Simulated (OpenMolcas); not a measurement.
# Mn²⁺ among point charges: CASSCF levels and susceptibility

Aim: the splitting of the states of Mn²⁺ in the field of 6 point charges, its lowest levels with spin-orbit coupling and its magnetic susceptibility.

Program: OpenMolcas 26.06. Level of theory: state-averaged CASSCF, spin-orbit coupling by RASSI with atomic mean-field integrals. These are calculated values, not measurements, unless marked.

1 further run of the same task is left out (it didn't finish).

### Step 1. The system

| Quantity | Value |
| --- | --- |
| Species | Mn²⁺ (manganese, Z = 25, 23 electrons) |
| Basis | ANO-RCC-VTZP [6s5p3d2f1g], 59 functions |
| Scalar Hamiltonian | DKH2, point nucleus |
| Inactive shells | 1s 2s 2p 3s 3p |
| Active space | 5 electrons in 5 orbitals (3d) |
| Some configurations of this space | 3d⁵ |
| Orbitals | optimised for each spin and parity, averaged over all roots |

Outer shells as boxes (Hund's rule):

3d5
```
3d [↑ ][↑ ][↑ ][↑ ][↑ ]
```

The ion sits among 6 point charges of -2 e arranged as a trigonal antiprism (D3d), 1.75 Å from the ion, with a polar angle of 56.9° against the regular 54.74°. The active orbitals were held to one l.

The work runs as a chain of OpenMolcas steps in one folder; each step below is one input file. Labels, J, g values, rates, χT and fits are worked out afterwards by a script from the matrices that RASSI stores. The input lists half of the charges; inversion (Group=XYZ) makes the rest.

### Step 2. One- and two-electron integrals

a.inp

```
&GATEWAY
Coord
1

Mn 0.0 0.0 0.0
Basis=ANO-RCC-VTZP
Group=XYZ
NoMove
AngMom=0.0 0.0 0.0
AMFI
XField
3 Angstrom 0
0.000000 1.466425 0.955038 -2.000000
1.269961 -0.733213 0.955038 -2.000000
1.269961 0.733213 -0.955038 -2.000000
&SEWARD
```

Launch:

```bash
$ OMP_NUM_THREADS=1 MOLCAS_MEM=1689 MOLCAS_PROJECT=a pymolcas a.inp > a.log
```

The program printed:

```text
Basis set label: MN.ANO-RCC...6S5P3D2F1G.

      Electronic valence basis set:
      ------------------
      Associated Effective Charge  25.000000 au
      Associated Actual Charge     25.000000 au
      Nuclear Model: Point charge

      Shell  nPrim  nBasis  Cartesian Spherical Contaminant
         s      21       6        X
         p      15       5        X
         d      10       3                 X
         f       6       2                 X
         g       4       1                 X
                  Relativistic Douglas-Kroll-Hess integrals:
                    - DKH order of Hamiltonian: 2
                    - DKH order of Properties : 0
                  Atomic mean-field integrals
```

### Step 3. CASSCF: sextets of even parity, 1 root

a.inp

```
&RASSCF
FileOrb=start.orb
Symmetry=1
Spin=6
nActEl=5 0 0
Inactive=3 6
Ras2=5 0
CIRoot=1 1 1
SDav=1
CIMx=300
Iter=120 100
PrWF=0.3
OrbListing=Nothing
MaxOrb=0
SupSym
1
15 4 5 6 7 8 12 13 14 15 16 17 18 19 20 21
0
LevShft=1.5
>>> COPY $Project.JobIph JOB001
```

start.orb holds the contracted functions of the basis, ordered by shell, or the orbitals of the step before.

The program printed (excerpt; [...] marks lines left out):

```text
[...]
      Number of active orbitals                  5
[...]
      Spin quantum number                      2.5
[...]
      Active orbitals                            5   0
[...]
      Number of CSFs                             1
      Number of root(s) required                 1
[...]
      Convergence after 15 iterations
[...]
      Natural orbitals and occupation numbers for root  1
      sym 1:   1.000000   1.000000   1.000000   1.000000   1.000000
::    RASSCF root number  1 Total energy:  -1163.90967984
```

### Step 4. CASSCF: quartets of even parity, 24 roots

a.inp

```
&RASSCF
FileOrb=start.orb
Symmetry=1
Spin=4
nActEl=5 0 0
Inactive=3 6
Ras2=5 0
CIRoot=24 24 1
SDav=24
CIMx=300
Iter=120 100
PrWF=0.3
OrbListing=Nothing
MaxOrb=0
SupSym
1
15 4 5 6 7 8 12 13 14 15 16 17 18 19 20 21
0
>>> COPY $Project.JobIph JOB002
```

The program printed (excerpt; [...] marks lines left out):

```text
[...]
      Number of active orbitals                  5
[...]
      Spin quantum number                      1.5
[...]
      Active orbitals                            5   0
[...]
      Number of CSFs                            24
      Number of root(s) required                24
[...]
      Convergence after 14 iterations
[...]
      Natural orbitals and occupation numbers for root  1
      sym 1:   1.171882   0.829002   1.787227   0.208448   1.003440
      Natural orbitals and occupation numbers for root  2
      sym 1:   1.165632   0.202520   1.013873   0.834368   1.783607
      Natural orbitals and occupation numbers for root  3
      sym 1:   1.478590   0.521410   1.000000   0.521412   1.478588
::    RASSCF root number  1 Total energy:  -1163.81011441
::    RASSCF root number  2 Total energy:  -1163.81011439
::    RASSCF root number  3 Total energy:  -1163.80714353
[...]
::    RASSCF root number 21 Total energy:  -1163.65727387
::    RASSCF root number 22 Total energy:  -1163.65112293
::    RASSCF root number 23 Total energy:  -1163.64500758
::    RASSCF root number 24 Total energy:  -1163.64500757
```

### Step 5. Reference wave functions, doublets of even parity, 75 roots

a.inp

```
&RASSCF
FileOrb=start.orb
Symmetry=1
Spin=2
nActEl=5 0 0
Inactive=3 6
Ras2=5 0
CIRoot=75 75 1
SDav=75
CIMx=300
Iter=120 100
PrWF=0.3
OrbListing=Nothing
MaxOrb=0
SupSym
1
15 4 5 6 7 8 12 13 14 15 16 17 18 19 20 21
0
>>> COPY $Project.JobIph JOB003
```

The program printed (excerpt; [...] marks lines left out):

```text
[...]
      Number of active orbitals                  5
[...]
      Spin quantum number                      0.5
[...]
      Active orbitals                            5   0
[...]
      Number of CSFs                            75
      Number of root(s) required                75
[...]
      Convergence after 12 iterations
[...]
      Natural orbitals and occupation numbers for root  1
      sym 1:   1.904779   0.089749   1.010943   0.089749   1.904779
      Natural orbitals and occupation numbers for root  2
      sym 1:   1.035653   0.102081   1.871124   0.092901   1.898241
      Natural orbitals and occupation numbers for root  3
      sym 1:   1.876781   0.071553   1.892971   0.124374   1.034321
::    RASSCF root number  1 Total energy:  -1163.75696661
::    RASSCF root number  2 Total energy:  -1163.75651546
::    RASSCF root number  3 Total energy:  -1163.75651545
[...]
::    RASSCF root number 27 Total energy:  -1163.68283315
::    RASSCF root number 28 Total energy:  -1163.68100739
::    RASSCF root number 29 Total energy:  -1163.67498794
::    RASSCF root number 30 Total energy:  -1163.67498789
```

### Step 6. RASSI: spin-orbit coupling between the states

a.inp

```
&RASSI
NrOfJobIphs=3 1 24 75
1
1 2 3 4 5 6 7 8 9 10 11 12 13 14 15 16 17 18 19 20 21 22 23 24
1 2 3 4 5 6 7 8 9 10 11 12 13 14 15 16 17 18 19 20 21 22 23 24 25 26 27
28 29 30 31 32 33 34 35 36 37 38 39 40 41 42 43 44 45 46 47 48 49 50 51
52 53 54 55 56 57 58 59 60 61 62 63 64 65 66 67 68 69 70 71 72 73 74 75
IphNames
JOB001
JOB002
JOB003
EJob
SpinOrbit
DIPRint=1.0
SOCoupling=1000.0
Subsets=2
Property=9
'ANGMOM' 1 'ANGMOM' 2 'ANGMOM' 3 'MLTPL  1' 1 'MLTPL  1' 2 'MLTPL  1' 3
'AMFI' 1 'AMFI' 2 'AMFI' 3
SOProperty=3
'ANGMOM' 1 'ANGMOM' 2 'ANGMOM' 3
```

The program printed:

```text
SPIN-FREE ENERGIES:
  (Shifted by EMIN (a.u.) =      -1163.9096798399)

 SF State       Relative EMIN(au)   Rel lowest level(eV)    D:o, cm**(-1)      L_eff

     1             0.0000000000        0.0000000000              0.0000         0.0
     2             0.0995654279        2.7093133150          21852.0856         3.0
     3             0.0995654508        2.7093139377          21852.0906         3.0
     4             0.1025363074        2.7901550646          22504.1183         3.0
     5             0.1193094763        3.2465762411          26185.4033         3.7
     6             0.1193095079        3.2465771031          26185.4103         3.7
     7             0.1221416247        3.3236429276          26806.9881         3.8
     8             0.1256728103        3.4197313808          27581.9937         3.6
     9             0.1256728406        3.4197322053          27582.0004         3.6
    10             0.1329159135        3.6168262605          29171.6711         3.7
    11             0.1468422875        3.9957822029          32228.1569         2.3
    12             0.1468423088        3.9957827815          32228.1616         2.3
    13             0.1473450138        4.0094620823          32338.4926         2.2
    26             0.1527132272        4.1555386100          33516.6792         4.6
    27             0.1531643827        4.1678151767          33615.6964         4.6
    28             0.1531643862        4.1678152732          33615.6972         4.6
    29             0.1574778872        4.2851916132          34562.4012         4.8
    30             0.1636303885        4.4526097029          35912.7192         5.1
    31             0.1636303940        4.4526098532          35912.7204         5.1
    32             0.1667408700        4.5372502168          36595.3910         5.0
    33             0.1668299787        4.5396749872          36614.9481         5.1
    34             0.1668299917        4.5396753416          36614.9509         5.1
    35             0.1680651891        4.5732867749          36886.0454         5.2
    14             0.1691723879        4.6034151893          37129.0475         2.4
    15             0.1691724104        4.6034158025          37129.0524         2.4
    36             0.1721125815        4.6834219339          37774.3454         5.2
    37             0.1721125952        4.6834223056          37774.3484         5.2
    16             0.1812305283        4.9315339062          39775.5034         2.2
    17             0.1812306633        4.9315375783          39775.5330         2.2
    18             0.1876106040        5.1051446088          41175.7681         2.5
    38             0.1882723616        5.1231519508          41321.0072         3.9
    39             0.1882723757        5.1231523338          41321.0102         3.9
    40             0.1885595475        5.1309666776          41384.0372         5.6
    41             0.1934060903        5.2628478262          42447.7304         3.8
    42             0.1958641430        5.3297348471          42987.2106         4.5
    43             0.1970304015        5.3614703577          43243.1747         4.4
    44             0.1970304030        5.3614703996          43243.1751         4.4
    45             0.2003464164        5.4517037204          43970.9559         3.8
    46             0.2003464619        5.4517049569          43970.9659         3.8
    47             0.2157874640        5.8718760304          47359.8741         3.6
Eigenvalues of complex Hamiltonian:
   -----------------------------------
  (Shifted by EMIN (a.u.) =      -1163.9096798399)

 SO State       Relative EMIN(au)   Rel lowest level(eV)    D:o, cm**(-1)     J-value

     1            -0.0000754769        0.0000000000              0.0000         2.5
     2            -0.0000754769        0.0000000000              0.0000         2.5
     3            -0.0000749571        0.0000141459              0.1141         2.1
     4            -0.0000749571        0.0000141459              0.1141         2.1
     5            -0.0000739206        0.0000423481              0.3416         1.2
     6            -0.0000739206        0.0000423481              0.3416         1.2
     7             0.0994045929        2.7069906033          21833.3516         3.0
     8             0.0994045929        2.7069906033          21833.3516         3.0
     9             0.0994501240        2.7082295683          21843.3446         3.1
    10             0.0994501240        2.7082295683          21843.3446         3.1
    11             0.0994636356        2.7085972372          21846.3100         2.8
    12             0.0994636356        2.7085972372          21846.3100         2.8
    13             0.0995023885        2.7096517566          21854.8153         2.9
    14             0.0995023885        2.7096517566          21854.8153         2.9
    15             0.1024579105        2.7900756088          22503.4774         2.4
    16             0.1024579105        2.7900756088          22503.4774         2.4
    17             0.1024677186        2.7903425012          22505.6300         2.7
    18             0.1024677186        2.7903425012          22505.6300         2.7
    19             0.1186790418        3.2314750774          26063.6042         2.7
    20             0.1186790418        3.2314750774          26063.6042         2.7
    21             0.1190267930        3.2409378694          26139.9268         3.0
    22             0.1190267930        3.2409378694          26139.9268         3.0
    23             0.1193605903        3.2500209574          26213.1868         3.0
    24             0.1193605903        3.2500209574          26213.1868         3.0
    25             0.1197079996        3.2594744464          26289.4344         2.8
    26             0.1197079996        3.2594744464          26289.4344         2.8
    27             0.1221125750        3.3249062762          26817.1777         4.0
    28             0.1221125750        3.3249062762          26817.1777         4.0
    29             0.1221244422        3.3252291978          26819.7822         4.4
    30             0.1221244422        3.3252291978          26819.7822         4.4
    31             0.1252877772        3.4113079278          27514.0540         3.2
    32             0.1252877772        3.4113079278          27514.0540         3.2
    33             0.1254912919        3.4168458451          27558.7203         3.4
    34             0.1254912919        3.4168458451          27558.7203         3.4
    35             0.1256981231        3.4224740091          27604.1145         3.4
    36             0.1256981231        3.4224740091          27604.1145         3.4
    37             0.1259115315        3.4282811475          27650.9522         3.1
    38             0.1259115315        3.4282811475          27650.9522         3.1
    39             0.1328142284        3.6161130994          29165.9191         2.9
    40             0.1328142284        3.6161130994          29165.9191         2.9
    41             0.1328264450        3.6164455303          29168.6003         3.2
Weights of the five most important spin-orbit-free states for each spin-orbit state.

 SO State  Total energy (au)           Spin-free states, spin, and weights
 -------------------------------------------------------------------------------------------------------
    1        -0.000075       1 2.5  0.9994    4 1.5  0.0002    3 1.5  0.0001    2 1.5  0.0001   18 1.5  0.0001
    2        -0.000075       1 2.5  0.9994    4 1.5  0.0002    3 1.5  0.0001    2 1.5  0.0001   18 1.5  0.0001
    3        -0.000075       1 2.5  0.9994    4 1.5  0.0002    2 1.5  0.0001    3 1.5  0.0001   18 1.5  0.0001
    4        -0.000075       1 2.5  0.9994    4 1.5  0.0002    2 1.5  0.0001    3 1.5  0.0001   18 1.5  0.0001
    5        -0.000074       1 2.5  0.9994    2 1.5  0.0002    3 1.5  0.0002   16 1.5  0.0000   17 1.5  0.0000
    6        -0.000074       1 2.5  0.9994    2 1.5  0.0002    3 1.5  0.0002   16 1.5  0.0000   17 1.5  0.0000
    7         0.099405       2 1.5  0.4960    3 1.5  0.4956    4 1.5  0.0047   28 0.5  0.0006   27 0.5  0.0006
    8         0.099405       2 1.5  0.4960    3 1.5  0.4956    4 1.5  0.0047   28 0.5  0.0006   27 0.5  0.0006
    9         0.099450       3 1.5  0.4967    2 1.5  0.4966    4 1.5  0.0040   27 0.5  0.0003   28 0.5  0.0003
   10         0.099450       3 1.5  0.4967    2 1.5  0.4966    4 1.5  0.0040   27 0.5  0.0003   28 0.5  0.0003
   11         0.099464       2 1.5  0.4975    3 1.5  0.4973    4 1.5  0.0038   26 0.5  0.0002    9 1.5  0.0002
   12         0.099464       2 1.5  0.4975    3 1.5  0.4973    4 1.5  0.0038   26 0.5  0.0002    9 1.5  0.0002
```

These steps took 29 s in all on 1 thread of Arm Neoverse V2, shared host.

States without spin-orbit coupling:

```csv
state,degeneracy,E (cm-1),free-ion L (%)
6A1,1,0,S (100)
4E,2,21852,G (59)
4A2,1,22504,G (60)
4E,2,26185,G (87)
4A1,1,26807,G (94)
4E,2,27582,G (83)
4A1,1,29172,G (95)
4E,2,32228,D (75)
4A1,1,32338,D (80)
2A1,1,33517,I (43)
2E,2,33616,I (41)
2A2,1,34562,I (60)
2E,2,35913,I (63)
2A1,1,36595,I (63)
2E,2,36615,I (64)
2A2,1,36886,I (69)
4E,2,37129,D (59)
2E,2,37774,I (68)
4E,2,39776,D (34)
4A2,1,41176,P (43)
2E,2,41321,D (50)
2A1,1,41384,I (97)
2A2,1,42448,F (43)
2A1,1,42987,I (53)
```

With spin-orbit coupling:

```
E (cm-1)  Degeneracy  Label  2S+1                g
     0.0           2   E1/2     6   2.00 6.01 6.01
     0.1           2   E3/2     6   0.00 0.00 6.01
     0.3           2   E1/2     6  0.00 0.00 10.01
   21833           2   E1/2     4   0.72 0.72 3.08
   21843           2   E3/2     4   0.00 0.00 2.80
   21846           2   E1/2     4   0.43 0.43 4.90
   21855           2   E1/2     4   0.15 0.15 4.60
   22503           2   E3/2     4   0.00 0.00 5.97
   22506           2   E1/2     4   1.99 3.82 3.82
   26064           2   E1/2     4   0.83 0.83 1.49
   26140           2   E1/2     4   1.51 1.51 2.54
   26213           2   E3/2     4   0.00 0.00 6.62
   26289           2   E1/2     4  0.00 0.00 10.71
   26817           2   E3/2     4   0.00 0.00 6.00
   26820           2   E1/2     4   2.00 4.75 4.75
   27514           2   E1/2     4   0.00 0.00 5.17
   27559           2   E3/2     4   0.00 0.00 1.20
   27604           2   E1/2     4   0.86 0.86 2.67
   27651           2   E1/2     4   0.79 0.79 6.70
   29166           2   E3/2     4   0.00 0.00 6.10
   29169           2   E1/2     4   2.03 3.94 3.94
   32056           2   E1/2     4   0.00 0.00 4.32
   32114           2   E3/2     4   0.00 0.00 1.24
   32156           2   E1/2     4   0.25 2.71 2.71
```

The table of states holds 24 of 67 computed; the rest, higher up, is left out. Principal g values are given for doublets only; a zero marks a field direction without first-order Zeeman splitting.

Powder χT (cm³ K/mol): 4.38 at 2 K, 4.39 at 5 K, 4.39 at 10 K, 4.39 at 20 K, 4.39 at 50 K, 4.39 at 100 K, 4.39 at 150 K, 4.39 at 200 K, 4.39 at 250 K, 4.39 at 300 K.

### Step 7. Outcome

| quantity | value |
| --- | --- |
| method | CASSCF |
| spin-free ground state | 6A1, 1-fold in its orbital part |
| lowest level | 2-fold E1/2, g = 2.00, 6.01, 6.01 |
| next level | 0.1 cm⁻¹ |
| χT at 300 K | 4.39 cm³ K/mol |
| effective moment at 300 K | 5.92 μB |

In words: The spin-free ground state (6A1) comes to 100 % from free-ion S terms and keeps the highest spin of the shell. χT at 300 K is 4.39, against 4.39 cm³ K/mol for the spin alone, as a half-filled shell (L = 0) has no orbital moment. An active space of the d shell alone favours high spin; real ions in strong fields can be low spin. The field of point charges can differ much from that of real complexes. With metal d orbitals alone active, the gaps between spin states are rough; where two lie within a few thousand cm-1, their order is open. Point charges carry no covalency, so the field is a model and not that of real ligands.
